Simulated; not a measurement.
This script for the interaction energy of a dimer with the counterpoise correction of FH3OSi, SMILES O[SiH2]F with the program's Python interface holds a mistake.

`fh3osi.py`
```python
"""Interaction energy of two FH3OSi molecules, with the counterpoise correction."""

import dft as az

FIRST = [
    ("O", (-0.8776, 0.1304, -0.8857)),
    ("Si", (0.3692, 0.0937, 0.1255)),
    ("F", (-0.0991, -0.8554, 1.3216)),
    ("H", (-1.6124, -0.3347, -0.601)),
    ("H", (1.5342, -0.4987, -0.5998)),
    ("H", (0.6857, 1.4649, 0.6394)),
]
SECOND = [
    ("O", (2.52, 1.0335, 1.8381)),
    ("Si", (1.8144, 1.7541, 3.0876)),
    ("F", (1.2012, 3.1031, 2.492)),
    ("H", (2.4891, 1.5093, 1.0571)),
    ("H", (0.7324, 0.853, 3.5892)),
    ("H", (2.8103, 2.0629, 4.1634)),
]

def energy(atoms, ghosts=()):
    molecule = az.Crystal.molecule()
    for symbol, xyz in atoms:
        molecule = molecule.atom(symbol, xyz)
    calc = (
        molecule.calculation()
        .basis(gaussian="cc-pVDZ")
        .correlation("mp2")  # correlation on top of the mean field
        .stress()  # positive in compression
    )
    deck = calc.input()
    if ghosts:
        deck = deck.set(az.key.basis.gaussian.ghost_atoms, [{"symbol": s, "position_ang": list(xyz)} for s, xyz in ghosts])
    return az.Session.from_dict(deck).plan().execute().report["free_energy_ev"]

# ghost atoms carry the functions of the partner
both = energy(FIRST + SECOND)
alone = energy(FIRST) + energy(SECOND)
ghosted = energy(FIRST, SECOND) + energy(SECOND, FIRST)
print(f"dimer {both:.6f} eV")
print(f"interaction, uncorrected   {96.485332 * (both - alone):8.3f} kJ/mol")
print(f"interaction, counterpoise  {96.485332 * (both - ghosted):8.3f} kJ/mol")
print(f"basis-set superposition    {96.485332 * (alone - ghosted):8.3f} kJ/mol")
```

```console
$ python fh3osi.py
Traceback (most recent call last):
  File "fh3osi.py", line 38, in <module>
    both = energy(FIRST + SECOND)
  File "fh3osi.py", line 35, in energy
    return az.Session.from_dict(deck).plan().execute().report["free_energy_ev"]
           ~~~~~~~~~~~~~~~~~~~~^^^^^^
dft.RefusalError: invalid value for `basis.gaussian`: such a run doesn't read output.stress; remove what it names
```

What is wrong, and how is it mended?

The fault: a molecule has no stress. Mended:

```diff
--- before
+++ after
@@ -29,3 +29,2 @@
         .correlation("mp2")  # correlation on top of the mean field
-        .stress()  # positive in compression
     )
```

After the fix:

```console
$ python fh3osi.py
dimer -25336.288986 eV
interaction, uncorrected     12.120 kJ/mol
interaction, counterpoise    30.629 kJ/mol
basis-set superposition      18.509 kJ/mol
```

What to keep in mind:
- Total energies depend on the basis set; only differences at equal settings carry meaning.
- The dimer is a generated trial pose of unrelaxed monomers, not a minimum, so the figure is no binding energy, and the basis set is small.
- Run time: 5.7 s on 1 thread of Arm Neoverse V2, with other jobs on the host, peak memory 0.3 GiB.
